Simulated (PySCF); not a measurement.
# CH9Ge2NO: runs on many settings, part 2 of 2

PySCF 2.14.0. Atoms count from 0. The steps go on from the part before.

## Step 5: Shielding tensors: revPBE/def2-SVP

Job settings and geometry (Å):

```
{"job": {"kind": "nmr", "xc": "revPBE", "basis": "def2-SVP", "pop": true, "scf": {"aux": "def2-qzvpp-jkfit"}}, "charge": 0, "multiplicity": 1}
C     -2.117182    -0.587944    -0.304299
Ge    -1.185513     0.507447     1.034935
O      0.272261     1.184538     0.336790
Ge     1.572980     0.687575    -0.694125
N      2.147798    -0.914343    -0.077420
H     -2.320830     0.004986    -1.193584
H     -3.058334    -0.968203     0.081578
H     -1.490751    -1.430509    -0.589620
H     -1.908435     1.757436     1.468233
H     -0.757899    -0.271746     2.259527
H      2.510310     1.866265    -0.602217
H      1.078143     0.455719    -2.096353
H      2.327923    -0.960040     0.917025
H      2.928850    -1.331655    -0.562635
```

Level: GIAO revPBE/def2-SVP NMR shielding, non-relativistic, gas phase.

The program printed:

```text
final grid: 107832 points
cycle   1  E = -4326.2348507098  dE = -7.556e-01  |g| = 1.253e+00  |ddm| = 3.769e+00
cycle   2  E = -4324.8795767078  dE =  1.355e+00  |g| = 2.774e+00  |ddm| = 4.274e+00
cycle   3  E = -4326.4411753365  dE = -1.562e+00  |g| = 5.564e-01  |ddm| = 3.759e+00
cycle   4  E = -4326.5010795897  dE = -5.990e-02  |g| = 1.456e-01  |ddm| = 6.032e-01
cycle   5  E = -4326.5041512890  dE = -3.072e-03  |g| = 8.427e-02  |ddm| = 2.077e-01
cycle   6  E = -4326.5057091252  dE = -1.558e-03  |g| = 1.350e-02  |ddm| = 9.096e-02
cycle   7  E = -4326.5057488024  dE = -3.968e-05  |g| = 5.310e-03  |ddm| = 1.677e-02
cycle   8  E = -4326.5057555624  dE = -6.760e-06  |g| = 1.175e-03  |ddm| = 5.466e-03
cycle   9  E = -4326.5057558732  dE = -3.108e-07  |g| = 1.863e-04  |ddm| = 1.226e-03
cycle  10  E = -4326.5057558809  dE = -7.703e-09  |g| = 5.567e-05  |ddm| = 2.158e-04
cycle  11  E = -4326.5057558815  dE = -5.202e-10  |g| = 1.807e-05  |ddm| = 5.992e-05
converged SCF energy = -4326.5057558815

GIAO shielding tensors (ppm)
atom      isotropic    diamagn.    paramagn.     s11        s22        s33       span
  0 C      191.063     247.386     -56.323    180.904    192.406    199.879     18.975
  1 Ge    1436.439    2755.773   -1319.334   1304.995   1422.675   1581.646    276.651
  2 O      309.426     396.378     -86.951    241.884    325.341    361.054    119.171
  3 Ge    1432.470    2756.993   -1324.523   1371.466   1412.892   1513.050    141.584
  4 N      251.524     308.439     -56.916    214.770    256.914    282.886     68.116
  5 H       31.093      30.827       0.266     26.807     28.821     37.652     10.845
  6 H       31.622      28.532       3.090     26.958     27.897     40.011     13.053
  7 H       30.839      32.314      -1.474     25.861     29.948     36.709     10.848
  8 H       26.338      29.434      -3.096     19.189     21.845     37.980     18.791
  9 H       26.198      30.599      -4.401     19.101     22.430     37.063     17.962
 10 H       25.855      29.281      -3.426     18.561     20.673     38.331     19.770
 11 H       26.347      31.071      -4.723     19.754     21.600     37.687     17.934
 12 H       31.735      31.455       0.280     24.288     29.235     41.681     17.392
 13 H       32.102      29.322       2.780     24.406     27.057     44.844     20.438
```

It took 26 s on 1 thread of Arm Neoverse V1, shared host; peak memory 0.72 GiB.

Key values: σ C0 191.1, Ge3 1432, Ge1 1436, O2 309.4, H10 26.10, H8 26.27 ppm (means over like atoms).

## Step 6: Indirect couplings: B97-D/def2-TZVP

Settings changed since step 5:

```diff
@@ -1,2 +1,2 @@
-{"job": {"kind": "nmr", "xc": "revPBE", "basis": "def2-SVP", "pop": true, "scf": {"aux": "def2-qzvpp-jkfit"}}, "charge": 0, "multiplicity": 1}
+{"job": {"kind": "j", "xc": "B97-D", "basis": "def2-TZVP"}, "charge": 0, "multiplicity": 1}
 C     -2.117182    -0.587944    -0.304299
```

Method: B97-D/def2-TZVP indirect spin-spin coupling, non-relativistic, gas phase.

The program printed:

```text
coarse grid: 52560 points
cycle   1  E = -4329.2800148039  dE = -7.055e-01  |g| = 1.377e+00  |ddm| = 2.808e+00
cycle   2  E = -4327.6031457581  dE =  1.677e+00  |g| = 3.085e+00  |ddm| = 5.163e+00
cycle   3  E = -4329.5067442195  dE = -1.904e+00  |g| = 6.094e-01  |ddm| = 4.904e+00
cycle   4  E = -4329.5753271924  dE = -6.858e-02  |g| = 1.975e-01  |ddm| = 5.215e-01
cycle   5  E = -4329.5808995787  dE = -5.572e-03  |g| = 8.972e-02  |ddm| = 1.721e-01
cycle   6  E = -4329.5825277433  dE = -1.628e-03  |g| = 2.263e-02  |ddm| = 7.475e-02
cycle   7  E = -4329.5826239569  dE = -9.621e-05  |g| = 6.986e-03  |ddm| = 1.793e-02
cycle   8  E = -4329.5826340446  dE = -1.009e-05  |g| = 2.162e-03  |ddm| = 5.660e-03
cycle   9  E = -4329.5826350111  dE = -9.665e-07  |g| = 3.451e-04  |ddm| = 1.665e-03
final grid: 107832 points
cycle  10  E = -4329.5827420225  dE = -3.297e-07  |g| = 5.814e-04  |ddm| = 4.184e-03
cycle  11  E = -4329.5827418275  dE =  1.949e-07  |g| = 1.125e-03  |ddm| = 1.306e-03
cycle  12  E = -4329.5827420963  dE = -2.688e-07  |g| = 2.225e-04  |ddm| = 8.884e-04
cycle  13  E = -4329.5827421048  dE = -8.537e-09  |g| = 5.046e-05  |ddm| = 1.555e-04
cycle  14  E = -4329.5827421054  dE = -5.357e-10  |g| = 1.125e-05  |ddm| = 4.162e-05
converged SCF energy = -4329.5827421054

Indirect spin-spin couplings (Hz)
  i      j    bonds     total        FC       PSO       DSO        SD
  0 C    2 O    2      1.604     1.396     0.182     0.027         -
  0 C    5 H    1    118.348   115.642     1.678     1.028         -
  0 C    6 H    1    116.771   114.053     1.734     0.984         -
  0 C    7 H    1    119.348   116.675     1.631     1.042         -
  0 C    8 H    2     10.768    11.438     0.080    -0.750         -
  0 C    9 H    2     11.710    12.327     0.057    -0.675         -
  0 C   10 H    4     -0.365     0.004     0.174    -0.543         -
  2 O    4 N    2     -0.206    -0.038    -0.228    -0.011     0.071
  2 O    5 H    3     -0.138    -0.086     0.004    -0.056         -
  2 O    6 H    3     -2.181    -2.498    -0.015     0.332         -
  2 O    7 H    3      0.029     0.057    -0.016    -0.011         -
  2 O    8 H    2    -13.440   -13.431    -0.100     0.091         -
  2 O    9 H    2     -3.449    -3.566    -0.092     0.209         -
  2 O   10 H    2    -18.137   -18.262     0.005     0.119         -
  2 O   11 H    2     -1.514    -1.818    -0.008     0.312         -
  2 O   12 H    3      0.012     0.048     0.048    -0.083         -
  2 O   13 H    3     -1.964    -2.341    -0.039     0.417         -
  4 N    7 H    5     -0.179    -0.124     0.075    -0.124    -0.006
  4 N   10 H    2      0.928     0.540    -0.033     0.405     0.016
  4 N   11 H    2    -12.601   -12.878     0.024     0.233     0.020
  4 N   12 H    1    -60.576   -56.702    -3.046    -0.513    -0.315
  4 N   13 H    1    -61.069   -57.082    -3.155    -0.492    -0.340
  5 H    6 H    2    -11.761   -12.563     2.612    -1.810         -
  5 H    7 H    2    -11.222   -12.140     2.488    -1.570         -
  5 H    8 H    3     -0.832    -0.149     0.352    -1.034         -
  5 H    9 H    3      4.380     6.930     1.442    -3.992         -
  5 H   10 H    5     -1.130    -0.011     0.517    -1.636         -
  5 H   11 H    5      1.022     0.063    -0.664     1.623         -
  5 H   12 H    6     -0.436     0.014     0.642    -1.092         -
  5 H   13 H    6     -0.353     0.005     0.604    -0.962         -
  6 H    7 H    2    -11.815   -12.632     2.592    -1.775         -
  6 H    8 H    3     -1.667    -0.848     0.467    -1.286         -
  6 H    9 H    3     -1.615    -0.894     0.430    -1.151         -
  6 H   10 H    5     -1.019     0.110     0.823    -1.953         -
  6 H   12 H    6     -0.335    -0.003     0.509    -0.841         -
  6 H   13 H    6     -0.319     0.024     0.725    -1.068         -
  7 H    8 H    3      4.514     7.165     1.455    -4.106         -
  7 H    9 H    3     -0.537    -0.044     0.236    -0.730         -
  7 H   10 H    5     -1.567     0.001     0.673    -2.241         -
  7 H   11 H    5      0.954     0.124    -0.615     1.444         -
  7 H   12 H    6      0.158    -0.018    -0.029     0.205         -
  8 H    9 H    2     12.842    16.141     1.005    -4.305         -
  8 H   10 H    4     -0.732     0.032     0.564    -1.328         -
  8 H   11 H    4     -1.258    -0.087     0.654    -1.825         -
  8 H   12 H    5     -1.261    -0.014     0.570    -1.817         -
  8 H   13 H    5     -1.152     0.087     0.995    -2.233         -
  9 H   10 H    4     -1.157    -0.023     0.668    -1.803         -
  9 H   11 H    4     -1.229     0.271     0.764    -2.265         -
  9 H   12 H    5      1.069     0.032    -0.844     1.882         -
 10 H   11 H    2     26.219    30.013     1.119    -4.914         -
 10 H   12 H    3     -2.765    -1.589     0.752    -1.928         -
 10 H   13 H    3     -2.749    -1.555     0.809    -2.003         -
 11 H   12 H    3      5.373     7.912     1.938    -4.477         -
 11 H   13 H    3     -1.186    -0.698     0.495    -0.982         -
 12 H   13 H    2     -8.720   -10.497     5.180    -3.403         -
```

It took 57 s on 1 thread of Arm Neoverse V1, shared host; peak memory 0.83 GiB.

The basis is not made for couplings: without tight functions at the nuclei these values are rough.

Beyond four bonds or across contacts, the largest of 1 Hz or more: H7–H10 -1.6 Hz, H8–H12 -1.3 Hz, H8–H13 -1.2 Hz, H5–H10 -1.1 Hz.

Couplings of 1 Hz or more over one to four bonds, nine at most for each number, with means over like pairs (isotopes 13C, 1H, 15N, 17O):

```csv
pair,bonds,J (Hz),Fermi contact (Hz)
C0–H5,1,118.2,115.5
N4–H12,1,-60.8,-56.9
H10–H11,2,26.2,30.0
H8–H9,2,12.8,16.1
H5–H6,2,-11.6,-12.4
C0–H8,2,11.2,11.9
O2–H10,2,-9.8,-10.0
H12–H13,2,-8.7,-10.5
O2–H8,2,-8.4,-8.5
N4–H10,2,-5.8,-6.2
C0–O2,2,1.6,1.4
H8–H11,4,-1.2,-0.1
```

Means hide unlike values in this fixed geometry: O2–H10 from -18.1 to -1.5 Hz; O2–H8 from -13.4 to -3.4 Hz; N4–H10 from -12.6 to 0.9 Hz. They hold only if the pairs exchange fast.

The spin-dipole term was solved for some atoms only; pairs without it lack that part.

The response was solved for the nuclei of C, H, N alone, so couplings that need other nuclei can be missing.

Quadrupole couplings from the field gradients of the same density:

```csv
atom,isotope,eQq/h (MHz),η
Ge1,73Ge,-62.8,0.11
Ge3,73Ge,-49.5,0.72
O2,17O,-7.291,0.29
N4,14N,-4.150,0.25
```

Joined with the shifts from before (wB97X/pcSseg-1, unscaled), the couplings predict the line list below for 600 MHz.

1H NMR δ 5.23 (t, J = 1.1 Hz, 2H), 5.18 (t, J = 1.1 Hz, 2H), 0.64 (s, 3H), 0.02 (br s, 2H). The letters are first-order; like nuclei with unlike couplings give more lines.

## Step 7: Side by side: electronic excitations

Excitations and ground-state properties, with basis size and wall time:

```csv
run,lowest singlet (eV),brightest (eV),f,gap (eV),α (Å³),μ (D),functions,time
BLYP/6-31G,5.44,5.88,0.036,5.35,10.05,1.69,99,18 s
BLYP/pcSseg-1,5.81,6.12,0.026,5.75,11.32,1.43,178,43 s
```

## Step 8: Comparing the runs: NMR shifts

Shifts (ppm), means over like atoms, with basis size and wall time:

```csv
run,C0,H10,H8,H5,H12,O2,N4,functions,time
wB97X/pcSseg-1,-1.3,5.23,5.18,0.64,0.02,-0.1,10.3,178,36 s
revPBE/def2-SVP,0.9,5.72,5.55,0.63,-0.10,31.1,16.8,151,26 s
```

## Step 9: Outcome

This closing draws on all 2 parts.

```
                                                               quantity                                           value
                                            lowest singlet (BLYP/6-31G)                     5.44 eV (228 nm), f = 0.008
                               brightest single state of those computed                     state 2, 5.88 eV, f = 0.036
                                13C shifts against TMS (wB97X/pcSseg-1)                                        -1.3 ppm
1H shifts against TMS (wB97X/pcSseg-1, means over atoms taken as alike)                      5.23, 5.18, 0.64, 0.02 ppm
                                17O shifts against H2O (wB97X/pcSseg-1)                                        -0.1 ppm
                                15N shifts against NH3 (wB97X/pcSseg-1)                                        10.3 ppm
                                      shieldings of Ge (wB97X/pcSseg-1)                      Ge3 1339.7, Ge1 1354.0 ppm
                        largest coupling of the table (B97-D/def2-TZVP)  1J(C,H) C0–H5, 118.2 Hz (mean over like pairs)
                                            range of the lowest singlet                                 5.44 to 5.81 eV
                                               range of the shift of O2                                -0.1 to 31.1 ppm
```

What this shows: Single values in the summary come from the first sound run of each kind (BLYP/6-31G; wB97X/pcSseg-1; B97-D/def2-TZVP), which need not be the best level. The first singlet state (HOMO→LUMO 0.96) lies at 5.44 eV and is weak; of the 6 states computed, the strongest absorption comes from state 2 at 5.88 eV. At BLYP/6-31G, states above −ε(HOMO) (5.33 eV) lie where TDDFT describes them poorly and they hang on the basis; all those computed, the lowest too, are among them. The lowest singlet moves an electron between orbitals on different atoms, a charge-transfer state, which BLYP without long-range exact exchange places too low; its energy and rank are unsure. At wB97X/pcSseg-1: The largest span, 324 ppm, is at Ge1, where the paramagnetic term is -1402 ppm. Of the pairs tabulated at B97-D/def2-TZVP, C0–H5 (mean over like pairs) couples most strongly (118.2 Hz; Fermi contact 115.5 Hz). The lowest singlet runs from 5.44 eV (BLYP/6-31G) to 5.81 eV (BLYP/pcSseg-1), while the orbital gap spans 5.35 to 5.75 eV. The lowest state need not be the same one in every run. Among the atoms with a shift in every run: Across the 2 runs the shift of O2 moves most, between -0.1 (wB97X/pcSseg-1) and 31.1 ppm (revPBE/def2-SVP). Spin-orbit coupling is left out, which matters for shieldings and couplings at and beside the heavy atoms. Couplings from bases without tight functions are rough.
